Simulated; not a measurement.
# CuH2: a trial structure relaxed

Aim: relax CuH2 from this start, MoSi2 (C11b) type (I4/mmm, No. 139), and see where it ends.

Method: DFT PBE, scalar-relativistic, plane waves, PAW.

1 further run of the same task is left out (it didn't finish).

## (1) The starting structure

Symmetry: I4/mmm, No. 139, tetragonal system. The conventional cell has a = 2.696 Å, b = 2.696 Å, c = 6.614 Å, α = 90.00°, β = 90.00°, γ = 90.00°. Cu (site symmetry 4/mmm) is surrounded by 10 H at 2.20 to 2.22 Å. Around H (site symmetry 4mm) lie 5 H at 2.18 to 2.21 Å and 5 Cu at 2.20 to 2.22 Å.

Structure file:

```
Cu H
1.0
    -1.34798    1.34798    3.30675
     1.34798   -1.34798    3.30675
     1.34798    1.34798   -3.30675
Cu H
1 2
Direct
  0.00000 0.00000 0.00000
  0.66500 0.66500 0.00000
  0.33500 0.33500 0.00000
```

This is candidate A: MoSi2 (C11b) type (I4/mmm, No. 139).

## (2) Quick check of gap, pressure and forces (candidate A)

Input file input.yaml:

```yaml
crystal:
  lattice:
    - [-1.3479762979, 1.3479762979, 3.3067543557]
    - [1.3479762979, -1.3479762979, 3.3067543557]
    - [1.3479762979, 1.3479762979, -3.3067543557]
  atoms:
    - { symbol: Cu, position: [0.0, 0.0, 0.0] }
    - { symbol: H, position: [0.665, 0.665, 0.0] }
    - { symbol: H, position: [0.335, 0.335, 0.0] }
basis:
  ecutwfc: 420
kpoints:
  mp_grid: { grid: [10, 10, 10] }
hamiltonian:
  xc: pbe
scf:
  occupations: { method: gaussian, width: 0.1 }
  lower_state_search: "off"
output:
  forces: true
  stress: true
  eigenvalues: true
```

The run is started by

```console
$ dft run input.yaml --threads 1 --pin off --max-ram 2560MiB --backend cpu --events-out ev --progress --plain --runs-dir out
```

The program printed (excerpt; [...] marks lines left out):

```text
[...]
SCF converged after 6 iterations
Free energy (F): -6654.443474 eV
[...]
E sigma→0 (E₀):  -6654.441893 eV
Entropy (-TS):   -0.003162 eV (-1.054 meV/atom)
Fermi energy:    8.088894 eV
[...]
--- Forces (eV/Å), atoms counted from 1 ---
  atom   1  Cu     0.00000000     0.00000000     0.00000000
  atom   2  H      0.00000000    -0.00000000    -0.28940600
  atom   3  H      0.00000000    -0.00000000     0.28940600
[...]
--- Stress (GPa, compression-positive) ---
      -17.845827      -0.000000       0.000000
       -0.000000     -17.845827      -0.000000
        0.000000      -0.000000     -15.101978
  P = ⅓ Tr σ = -16.9312 GPa (-169.312 kbar)
--- Band table (eV; the first three rows and the last of 102) ---
  k-point 0: bands = ["-104.4724", "-61.8533", "-61.8533", "-61.8328", "-1.8454", "4.6017", "4.7427", "5.7195", "5.7195", "5.9978", "8.9150", "15.1181", "18.2856", "22.5765", "23.0280"]
[...]
```

It took 1.8 s on 1 thread of Arm Neoverse V2, shared host; peak memory 0.3 GiB.

Read-out: pressure -16.9 GPa, largest force 0.29 eV/Å, gap on this mesh none (metal). With stress or forces this large, a rough relaxation on a coarse mesh goes ahead of the careful one.

## (3) A loose first relaxation (candidate A)

input.yaml: that of step 2 with these lines changed.

```diff
@@ -12,3 +12,3 @@
 kpoints:
-  mp_grid: { grid: [10, 10, 10] }
+  mp_grid: { grid: [8, 8, 8] }
 hamiltonian:
@@ -22 +22,6 @@
   eigenvalues: true
+relax:
+  adjacent_minimum: "off"
+  f_tol: 0.04
+  max_steps: 70
+  cell: { stress_tol: 0.4 }
```

The run is started by

```console
$ dft run input.yaml --threads 1 --pin off --max-ram 2560MiB --backend cpu --events-out ev --progress --plain --runs-dir out
```

The program printed:

```text
Warning: RAYON_NUM_THREADS=1 ignored (pool sized by the plan → 1); use --threads N
basis.fft_grid_basis auto: the FFT boxes are laid along the combinations [[1, 0, 1], [0, 1, 1], [0, 0, 1]] of the cell's own vectors, 2.696, 2.696 and 3.817 Å long. The dense box has 20×20×27 points. Along the cell's own vectors, as sized, it would have 27×27×27, 1.82 times as many. Of the 16 symmetry operations that the crystal satisfies within crystal.symmetry.tolerance (time reversal apart; of a slab, those that keep its plane) the dense box along the cell's own vectors carries 16, and the one as laid loses 12 of those. basis.fft_grid_basis: typed keeps the cell's own vectors: state it where this run's energies or levels are differenced outside the engine with another run's, or held beside a run that keeps those vectors.
Engine: dft, aarch64-unknown-linux-gnu
Pseudopotentials: kind: paw
Pseudopotential: Cu, paw, valence charge 19, recommended cutoff 420 eV (normal), Cu.paw
Pseudopotential: H, paw, valence charge 1, recommended cutoff 420 eV (normal), H.paw
Functional definition: PBE
  parameter kappa = 0.804
  parameter beta = 0.06672455060314922
  exchange = pbe_x(kappa = kappa, mu = beta*pi^2/3)
  correlation = pbe_c(beta = beta)
Crystal: 3 atoms, lattice volume = 24.034 Å³
Basis set: ecut = 420 eV, 455 PW (Γ), FFT grids on a1+a3, a2+a3, a3, exchange–correlation on 40×40×54 points (8 copies of the dense FFT grid, shifted against one another)
Bands: 15, of which v1, the nominal top of the filled ones, is band 11 counted from 1 (10 counted from 0)
Symmetry: 16 space group operations
Space group: I4/mmm (ITA 139), of the structure as read, at distance tolerance 2.9e-5 Å
k-points: 59 of 512
Non-local potential: Cu, projectors of the file, l = 0: 3, l = 1: 2, l = 2: 3, l = 3: 1
Non-local potential: H, projectors of the file, l = 0: 2, l = 1: 1
PAW form: soft (Blöchl's): semilocal exchange-correlation on the pseudo side does not see the compensation charge
PAW one-centre angular grid: Cu, 590 points (default); XC on 64 Gauss nodes
PAW one-centre angular grid: H, 110 points (default); XC on 64 Gauss nodes
Initial density: superposition of atomic densities (neutral atoms: chi_scale 0, normalization atom), corrected by the library's trained network
Initial wavefunctions: pseudopotential atomic-orbital guess
Functional: x = pbe(κ = 0.804, μ = 0.2195149727645171), c = pbe(β = 0.06672455060314922)
SCF iter   1: F=—  HF=-6654.450356 eV  |F-HF|=—  |Δ(HF+E_count)|=         —  Δρ=2.70e-3  dr2=6.45e-4  ethr=1.77e-3  ⟨swp⟩=4.2  Hψ=3917  notcnv=0
preconditioner: auto → Kerker (q_TF=auto, 2.668 Å⁻¹)  [metal: Δε(μ)=0.075 eV  Ē_g=11.022 eV  σ=0.100 eV  W_gap=0.39  n_scr=10 (ndim 8)  ℏωp=27.3 eV  f_vac=0.000  D(μ)=0.92/eV (n_scr^D=10)]
SCF iter   2: F=—  HF=-6654.450548 eV  |F-HF|=—  |Δ(HF+E_count)|=   1.91e-4  Δρ=1.54e-3  dr2=2.65e-4  ethr=3.07e-6  ⟨swp⟩=2.0  Hψ=1714  notcnv=0
SCF iter   3: F=—  HF=-6654.450600 eV  |F-HF|=—  |Δ(HF+E_count)|=   5.20e-5  Δρ=2.16e-4  dr2=1.69e-5  ethr=1.26e-6  ⟨swp⟩=2.2  Hψ=1104  notcnv=0
SCF iter   4: F=—  HF=-6654.450600 eV  |F-HF|=—  |Δ(HF+E_count)|=   1.49e-7  Δρ=1.05e-4  dr2=2.04e-6  ethr=8.07e-8  ⟨swp⟩=2.3  Hψ=1205  notcnv=0
SCF iter   5: F=—  HF=-6654.450599 eV  |F-HF|=—  |Δ(HF+E_count)|=   3.32e-7  Δρ=7.76e-5  dr2=1.04e-6  ethr=9.72e-9  ⟨swp⟩=2.5  Hψ=1424  notcnv=0
SCF iter   6: F=-6654.450599 eV  HF=-6654.450599 eV  |F-HF|=8.03e-9  |Δ(HF+E_count)|=   2.93e-7  Δρ=1.25e-5  dr2=2.66e-8  ethr=4.76e-10  ⟨swp⟩=4.1  Hψ=3513  notcnv=0
SCF 1 converged in 6 iterations: F = -6654.450599 eV  dr2 = 2.66e-8
relax step   1: F+E_penalty+E_count = -6654.45059908 eV  Δ(F+E_penalty+E_count) = +0.000e0 eV  max|allowed force component| = 2.808e-1 eV/Å  Δτ_max = 0.0000 Å  P = -16.986 GPa  Ω = 24.034 Å³  (6 SCF iters, dr2 threshold 1.00e-7 eV, accepted)
Crystal: 3 atoms, lattice volume = 20.919 Å³
Basis set: ecut = 420 eV, 399 PW (Γ), FFT grids on a1+a3, a2+a3, a3, exchange–correlation on 40×40×54 points (8 copies of the dense FFT grid, shifted against one another)
Initial density: handed on by an earlier stage of this run
Initial wavefunctions: those handed on with the density
iter 1 solved again at ethr=1.69e-3 eV; its pass at ethr=3.10e-3 eV (dr2=3.56e-1 eV) is discarded
SCF iter   1: F=—  HF=-6654.794210 eV  |F-HF|=—  |Δ(HF+E_count)|=         —  Δρ=4.82e-2  dr2=3.57e-1  ethr=1.69e-3  ⟨swp⟩=1.0  Hψ=5444  notcnv=0
preconditioner: auto → Kerker (q_TF=auto, 2.730 Å⁻¹)  [metal: Δε(μ)=0.075 eV  Ē_g=11.877 eV  σ=0.100 eV  W_gap=0.40  n_scr=10 (ndim 8)  ℏωp=29.3 eV  f_vac=0.000  D(μ)=1.42/eV (n_scr^D=14)]
SCF iter   2: F=—  HF=-6654.745938 eV  |F-HF|=—  |Δ(HF+E_count)|=   4.83e-2  Δρ=1.32e-2  dr2=3.92e-2  ethr=1.69e-3  ⟨swp⟩=2.1  Hψ=1202  notcnv=0
SCF iter   3: F=—  HF=-6654.736054 eV  |F-HF|=—  |Δ(HF+E_count)|=   9.88e-3  Δρ=7.93e-3  dr2=1.41e-2  ethr=1.86e-4  ⟨swp⟩=1.6  Hψ=1379  notcnv=0
SCF iter   4: F=—  HF=-6654.733783 eV  |F-HF|=—  |Δ(HF+E_count)|=   2.27e-3  Δρ=1.61e-3  dr2=4.72e-4  ethr=6.71e-5  ⟨swp⟩=1.3  Hψ=930  notcnv=0  defer=1
SCF iter   5: F=—  HF=-6654.733945 eV  |F-HF|=—  |Δ(HF+E_count)|=   1.61e-4  Δρ=2.65e-4  dr2=1.02e-5  ethr=2.25e-6  ⟨swp⟩=2.0  Hψ=1183  notcnv=0  defer=1
SCF iter   6: F=—  HF=-6654.733953 eV  |F-HF|=—  |Δ(HF+E_count)|=   8.43e-6  Δρ=6.35e-5  dr2=7.14e-7  ethr=4.87e-8  ⟨swp⟩=2.0  Hψ=1248  notcnv=0  defer=1
SCF iter   7: F=-6654.733953 eV  HF=-6654.733953 eV  |F-HF|=2.58e-9  |Δ(HF+E_count)|=   2.25e-7  Δρ=1.23e-5  dr2=2.49e-8  ethr=1.43e-9  ⟨swp⟩=5.7  Hψ=4187  notcnv=0
SCF 2 converged in 7 iterations: F = -6654.733953 eV  dr2 = 2.49e-8
relax step   2: F+E_penalty+E_count = -6654.73395274 eV  Δ(F+E_penalty+E_count) = -2.834e-1 eV  max|allowed force component| = 1.569e-1 eV/Å  Δτ_max = 0.0473 Å  P = -8.627 GPa  Ω = 20.919 Å³  energy of the carried Pulay correction = +3.636e-3 eV  (7 SCF iters, dr2 threshold 3.00e-7 eV, accepted)
Crystal: 3 atoms, lattice volume = 18.731 Å³
Basis set: ecut = 420 eV, 347 PW (Γ), FFT grids on a1+a3, a2+a3, a3, exchange–correlation on 40×40×54 points (8 copies of the dense FFT grid, shifted against one another)
iter 1 solved again at ethr=1.22e-3 eV; its pass at ethr=3.10e-3 eV (dr2=2.56e-1 eV) is discarded
SCF iter   1: F=—  HF=-6654.839073 eV  |F-HF|=—  |Δ(HF+E_count)|=         —  Δρ=4.42e-2  dr2=2.57e-1  ethr=1.22e-3  ⟨swp⟩=1.0  Hψ=5697  notcnv=0
preconditioner: auto → Kerker (q_TF=auto, 2.781 Å⁻¹)  [metal: Δε(μ)=0.081 eV  Ē_g=13.023 eV  σ=0.100 eV  W_gap=0.40  n_scr=10 (ndim 8)  ℏωp=30.9 eV  f_vac=0.000  D(μ)=1.55/eV (n_scr^D=14)]
SCF iter   2: F=—  HF=-6654.802787 eV  |F-HF|=—  |Δ(HF+E_count)|=   3.63e-2  Δρ=1.25e-2  dr2=2.83e-2  ethr=1.22e-3  ⟨swp⟩=2.3  Hψ=1272  notcnv=0
SCF iter   3: F=—  HF=-6654.795148 eV  |F-HF|=—  |Δ(HF+E_count)|=   7.64e-3  Δρ=7.64e-3  dr2=1.05e-2  ethr=1.35e-4  ⟨swp⟩=2.0  Hψ=1482  notcnv=0
SCF iter   4: F=—  HF=-6654.793405 eV  |F-HF|=—  |Δ(HF+E_count)|=   1.74e-3  Δρ=1.68e-3  dr2=4.42e-4  ethr=5.01e-5  ⟨swp⟩=1.3  Hψ=922  notcnv=0
SCF iter   5: F=—  HF=-6654.793528 eV  |F-HF|=—  |Δ(HF+E_count)|=   1.23e-4  Δρ=4.66e-4  dr2=2.73e-5  ethr=2.11e-6  ⟨swp⟩=2.0  Hψ=1239  notcnv=0
SCF iter   6: F=—  HF=-6654.793530 eV  |F-HF|=—  |Δ(HF+E_count)|=   2.51e-6  Δρ=1.19e-4  dr2=1.75e-6  ethr=1.30e-7  ⟨swp⟩=2.1  Hψ=1185  notcnv=0
SCF iter   7: F=-6654.793530 eV  HF=-6654.793530 eV  |F-HF|=2.09e-8  |Δ(HF+E_count)|=   8.85e-8  Δρ=1.39e-5  dr2=5.27e-8  ethr=1.43e-9  ⟨swp⟩=5.7  Hψ=4437  notcnv=0
SCF 3 converged in 7 iterations: F = -6654.793530 eV  dr2 = 5.27e-8
relax step   3: F+E_penalty+E_count = -6654.79353035 eV  Δ(F+E_penalty+E_count) = -5.958e-2 eV  max|allowed force component| = 4.530e-2 eV/Å  Δτ_max = 0.0321 Å  P = +4.668 GPa  Ω = 18.731 Å³  energy of the carried Pulay correction = +6.507e-3 eV  (7 SCF iters, dr2 threshold 3.00e-7 eV, accepted)
[... from here on, the SCF cycles and remarks between the steps are left out ...]
relax step   4: F+E_penalty+E_count = -6654.80226466 eV  Δ(F+E_penalty+E_count) = -8.734e-3 eV  max|allowed force component| = 1.148e-2 eV/Å  Δτ_max = 0.0006 Å  P = -0.325 GPa  Ω = 19.477 Å³  energy of the carried Pulay correction = +5.495e-3 eV  (7 SCF iters, dr2 threshold 3.00e-7 eV, accepted)
relax step   5: F+E_penalty+E_count = -6654.80800760 eV  Δ(F+E_penalty+E_count) = -5.743e-3 eV  max|allowed force component| = 1.345e-1 eV/Å  Δτ_max = 0.0046 Å  P = +0.117 GPa  Ω = 19.505 Å³  energy of the carried Pulay correction = +5.458e-3 eV  (6 SCF iters, dr2 threshold 3.00e-7 eV, accepted)
relax step   6: F+E_penalty+E_count = -6654.86160670 eV  Δ(F+E_penalty+E_count) = -5.360e-2 eV  max|allowed force component| = 1.219e-1 eV/Å  Δτ_max = 0.0708 Å  P = +0.961 GPa  Ω = 19.940 Å³  energy of the carried Pulay correction = +4.886e-3 eV  (7 SCF iters, dr2 threshold 3.00e-7 eV, accepted)
relax step   7: F+E_penalty+E_count = -6654.94131193 eV  Δ(F+E_penalty+E_count) = -7.971e-2 eV  max|allowed force component| = 1.785e-2 eV/Å  Δτ_max = 0.0554 Å  P = +3.352 GPa  Ω = 20.246 Å³  energy of the carried Pulay correction = +4.488e-3 eV  (6 SCF iters, dr2 threshold 3.00e-7 eV, accepted)
relax step   8: F+E_penalty+E_count = -6654.99931861 eV  Δ(F+E_penalty+E_count) = -5.801e-2 eV  max|allowed force component| = 8.491e-2 eV/Å  Δτ_max = 0.0122 Å  P = +2.507 GPa  Ω = 20.833 Å³  energy of the carried Pulay correction = +3.744e-3 eV  (6 SCF iters, dr2 threshold 3.00e-7 eV, accepted)
relax step   9: F+E_penalty+E_count = -6655.04019029 eV  Δ(F+E_penalty+E_count) = -4.087e-2 eV  max|allowed force component| = 5.675e-3 eV/Å  Δτ_max = 0.0378 Å  P = +2.744 GPa  Ω = 21.444 Å³  energy of the carried Pulay correction = +2.988e-3 eV  (6 SCF iters, dr2 threshold 3.00e-7 eV, accepted)
relax step  10: F+E_penalty+E_count = -6655.04942737 eV  Δ(F+E_penalty+E_count) = -9.237e-3 eV  max|allowed force component| = 8.345e-3 eV/Å  Δτ_max = 0.0243 Å  P = -0.019 GPa  Ω = 22.320 Å³  energy of the carried Pulay correction = +1.940e-3 eV  (7 SCF iters, dr2 threshold 3.00e-7 eV, accepted)
relax step  11: F+E_penalty+E_count = -6655.06780982 eV  Δ(F+E_penalty+E_count) = -1.838e-2 eV  max|allowed force component| = 7.556e-3 eV/Å  Δτ_max = 0.0000 Å  P = +1.446 GPa  Ω = 22.320 Å³  stress off target by 3.81e0 GPa  SCF on the basis re-selected at this cell (its energy is not comparable with the rows above)  (7 SCF iters)
relax step  12: F+E_penalty+E_count = -6655.07749901 eV  Δ(F+E_penalty+E_count) = -9.689e-3 eV  max|allowed force component| = 7.188e-3 eV/Å  Δτ_max = 0.0139 Å  P = +0.902 GPa  Ω = 22.856 Å³  energy of the carried Pulay correction = -8.812e-4 eV  (6 SCF iters, dr2 threshold 3.00e-7 eV, accepted)
relax step  13: F+E_penalty+E_count = -6655.08384097 eV  Δ(F+E_penalty+E_count) = -6.342e-3 eV  max|allowed force component| = 2.046e-2 eV/Å  Δτ_max = 0.0311 Å  P = -0.063 GPa  Ω = 23.852 Å³  energy of the carried Pulay correction = -2.475e-3 eV  (6 SCF iters, dr2 threshold 3.00e-7 eV, accepted)
relax step  14: F+E_penalty+E_count = -6655.08465844 eV  Δ(F+E_penalty+E_count) = -8.175e-4 eV  max|allowed force component| = 4.244e-3 eV/Å  Δτ_max = 0.0028 Å  P = +0.144 GPa  Ω = 24.054 Å³  energy of the carried Pulay correction = -2.768e-3 eV  (5 SCF iters, dr2 threshold 3.00e-7 eV, accepted)
relax step  15: F+E_penalty+E_count = -6655.08871959 eV  Δ(F+E_penalty+E_count) = -4.061e-3 eV  max|allowed force component| = 4.787e-3 eV/Å  Δτ_max = 0.0000 Å  P = +0.283 GPa  Ω = 24.054 Å³  stress off target by 4.78e-1 GPa  SCF on the basis re-selected at this cell (its energy is not comparable with the rows above)  (7 SCF iters)
relax step  16: F+E_penalty+E_count = -6655.08884478 eV  Δ(F+E_penalty+E_count) = -1.252e-4 eV  max|allowed force component| = 4.006e-3 eV/Å  Δτ_max = 0.0041 Å  P = +0.104 GPa  Ω = 24.276 Å³  energy of the carried Pulay correction = -3.270e-4 eV  (6 SCF iters, dr2 threshold 3.00e-7 eV, accepted)
relax step  17: F+E_penalty+E_count = -6655.08868170 eV  Δ(F+E_penalty+E_count) = +1.631e-4 eV  max|allowed force component| = 3.944e-4 eV/Å  Δτ_max = 0.0073 Å  P = +0.045 GPa  Ω = 24.515 Å³  energy of the carried Pulay correction = -6.887e-4 eV  (7 SCF iters, accepted)
iter 1 solved again at ethr=1.23e-8 eV; its pass at ethr=3.10e-3 eV (dr2=2.58e-6 eV) is discarded
SCF iter   1: F=—  HF=-6655.088044 eV  |F-HF|=—  |Δ(HF+E_count)|=         —  Δρ=5.74e-4  dr2=2.17e-6  ethr=1.23e-8  ⟨swp⟩=3.1  Hψ=6598  notcnv=0
preconditioner: auto → LDOS  [metal: Δε(μ)=0.043 eV  Ē_g=12.218 eV  σ=0.100 eV  W_gap=0.24  n_scr=2 (ndim 8)  ℏωp=27.0 eV  f_vac=0.161  D(μ)=1.13/eV (n_scr^D=12)  β→1.0]
SCF iter   2: F=—  HF=-6655.089396 eV  |F-HF|=—  |Δ(HF+E_count)|=   1.35e-3  Δρ=6.61e-5  dr2=6.05e-7  ethr=1.03e-8  ⟨swp⟩=2.0  Hψ=1264  notcnv=0
SCF iter   3: F=—  HF=-6655.089396 eV  |F-HF|=—  |Δ(HF+E_count)|=   3.66e-8  Δρ=7.27e-5  dr2=6.44e-7  ethr=2.88e-9  ⟨swp⟩=2.0  Hψ=1499  notcnv=0
SCF iter   4: F=—  HF=-6655.089396 eV  |F-HF|=—  |Δ(HF+E_count)|=   6.64e-8  Δρ=2.21e-5  dr2=6.04e-8  ethr=2.88e-9  ⟨swp⟩=2.3  Hψ=1200  notcnv=0
SCF iter   5: F=-6655.089396 eV  HF=-6655.089396 eV  |F-HF|=1.11e-9  |Δ(HF+E_count)|=   1.13e-8  Δρ=3.35e-6  dr2=1.76e-9  ethr=9.14e-12  ⟨swp⟩=3.3  Hψ=3547  notcnv=0
SCF 18 converged in 5 iterations: F = -6655.089396 eV  dr2 = 1.76e-9
relax step  18: F+E_penalty+E_count = -6655.08939581 eV  Δ(F+E_penalty+E_count) = -7.141e-4 eV  max|allowed force component| = 5.418e-4 eV/Å  Δτ_max = 0.0000 Å  P = +0.033 GPa  Ω = 24.515 Å³  stress off target by 5.74e-2 GPa  SCF on the basis re-selected at this cell (its energy is not comparable with the rows above)  (5 SCF iters)
basis re-selected at this cell: Δ(F+E_penalty+E_count) = -7.141e-4 eV, ΔP = -0.012 GPa vs the last step (what re-selecting the basis moved, of the pressure what is left beyond the Pulay correction that the steps carried, after the strain that the cell walked since its last selection, with what the two solves' SCF thresholds leave and, on support functions, any second-order correction that the steps lacked; it is no measure of the basis error at this ecutwfc). This SCF's stress stands 5.74e-2 GPa from its target on what of the cell is left free (relax.cell.stress_tol is 4.00e-1 GPa) and its largest allowed force component is 5.42e-4 eV/Å (relax.f_tol is 4.00e-2 eV/Å): within both
SCF converged after 5 iterations
Free energy (F): -6655.089396 eV
Harris-Foulkes:  -6655.089396 eV  (|F-HF|=1.11e-9)
Internal energy: -6655.083737 eV  (E = F + TS)
E sigma→0 (E₀):  -6655.086566 eV
Entropy (-TS):   -0.005659 eV (-1.886 meV/atom)
Fermi energy:    8.109422 eV
--- Per-component energies (eV) ---
  E_band       = -539.623912
  E_kinetic    = 323.692568
  E_local      = -6022.797549  (includes V_loc(G=0)·N_el)
  E_nonlocal   = 394.239728
  E_hartree    = 2678.425824
  E_xc         = -106.179773
  E_vxc        = -137.111604  (∫ρ·V_xc dr)
  E_paw        = -1664.667167  (= ΣΔE_a)
  E_vpaw       = -454.499751  (= ΣTr[D̂ρ^β])
  E_aug_tail   = -0.001556  (compensation charges beyond the density's cutoff)
  E_ewald      = -2257.795812
  E_smearing   = -0.005659  (= −TS)
  E_closure    = -0.000000  (closes the sum)
  Σ components = -6655.089396   (vs F -6655.089396, Δ=0.00e0)
--- Forces (eV/Å), atoms counted from 1 ---
  atom   1  Cu     0.00000000    -0.00000000    -0.00000000
  atom   2  H     -0.00000000     0.00000000     0.00054184
  atom   3  H      0.00000000    -0.00000000    -0.00054184
  max |Σ_I F_I| component: 2.71e-20 eV/Å
--- Stress (GPa, compression-positive) ---
        0.021037       0.000000      -0.000000
        0.000000       0.021037      -0.000000
       -0.000000      -0.000000       0.057439
  P = ⅓ Tr σ = 0.0332 GPa (0.332 kbar)
--- Band table (eV; the first three rows and the last of 59) ---
  k-point 0: bands = ["-105.5075", "-62.8653", "-62.8653", "-62.7806", "-3.1582", "2.8346", "3.2255", "3.5523", "5.0435", "5.0435", "5.3914", "11.7778", "22.5255", "24.5433", "25.4148"]
  k-point 1: bands = ["-105.5036", "-62.8838", "-62.8828", "-62.7769", "-2.3510", "2.9218", "3.1195", "3.8320", "4.8705", "5.1159", "6.1197", "12.3554", "18.8295", "21.3740", "21.6280"]
  k-point 2: bands = ["-105.4943", "-62.9269", "-62.9249", "-62.7681", "-0.3221", "2.9251", "3.9610", "4.4234", "4.4476", "4.6918", "8.1164", "14.2091", "15.7066", "17.2104", "17.8368"]
  k-point 58: bands = ["-105.5075", "-62.8653", "-62.8653", "-62.7806", "-2.6855", "1.3653", "2.8331", "4.0325", "5.0475", "5.0475", "5.3914", "16.9212", "17.9296", "24.1947", "24.9043"]
--- Relaxed structure (15 steps of the walk, 15 accepted, 3 SCFs on fresh bases) ---
  F+E_penalty+E_count = -6655.08939581 eV   max|allowed force component| = 5.418e-4 eV/Å   (the final SCF, on the basis selected at the relaxed cell)
  cell:  # Å, volume = 24.5151 Å³
    - [-1.1863026604156832, 1.186302660415683, 4.354937368287586]
    - [1.1863026604156832, -1.186302660415683, 4.354937368287586]
    - [1.1863026604156832, 1.186302660415683, -4.354937368287586]
  atoms:
    - { symbol: Cu, position: [-1.3115001065822915e-19, -1.3115001065822898e-19, 1.5664231800859826e-34] }
    - { symbol: H, position: [0.6129270842247222, 0.6129270842247222, 2.008072977891816e-35] }
    - { symbol: H, position: [0.38707291577527764, 0.38707291577527764, -1.076903133551623e-34] }
```

Run time: 25 s. Hardware: 1 thread of Arm Neoverse V2, shared host; peak memory 0.29 GiB.

The steps of the relaxation:

```csv
step,E - E(step 1) (eV/cell),largest force component (eV/Å),pressure (GPa),volume (Å³)
1,0.0000,0.2808,-16.99,24.03
2,-0.2834,0.1569,-8.63,20.92
3,-0.3429,0.0453,4.67,18.73
4,-0.3517,0.0115,-0.33,19.48
5,-0.3574,0.1345,0.12,19.51
6,-0.4110,0.1219,0.96,19.94
7,-0.4907,0.0178,3.35,20.25
8,-0.5487,0.0849,2.51,20.83
9,-0.5896,0.0057,2.74,21.44
10,-0.5988,0.0083,-0.02,22.32
11,-0.6172,0.0076,1.45,22.32
12,-0.6269,0.0072,0.90,22.86
13,-0.6332,0.0205,-0.06,23.85
14,-0.6341,0.0042,0.14,24.05
15,-0.6381,0.0048,0.28,24.05
16,-0.6382,0.0040,0.10,24.28
17,-0.6381,0.0004,0.04,24.52
18,-0.6388,0.0005,0.03,24.52
```

Step 1 is the start. Steps 11, 15, 18 each repeat the geometry before them on a plane-wave basis chosen anew, so the energy can jump there without any move.

Lengths and angles in the start's conventional setting:

|  | before | after | change |
| --- | --- | --- | --- |
| a (Å) | 2.696 | 2.373 | -12.0 % |
| b (Å) | 2.696 | 2.373 | -12.0 % |
| c (Å) | 6.614 | 8.710 | +31.7 % |
| volume (Å³/atom) | 8.01 | 8.17 | +2.0 % |
| shortest distance (Å) | 2.182 | 1.945 | -10.9 % |
| space group (0.01 Å) | I4/mmm | I4/mmm | same |

The run keeps the 16 symmetry operations of the start, so it could not have lowered the symmetry.

[end of part 1 of 3]
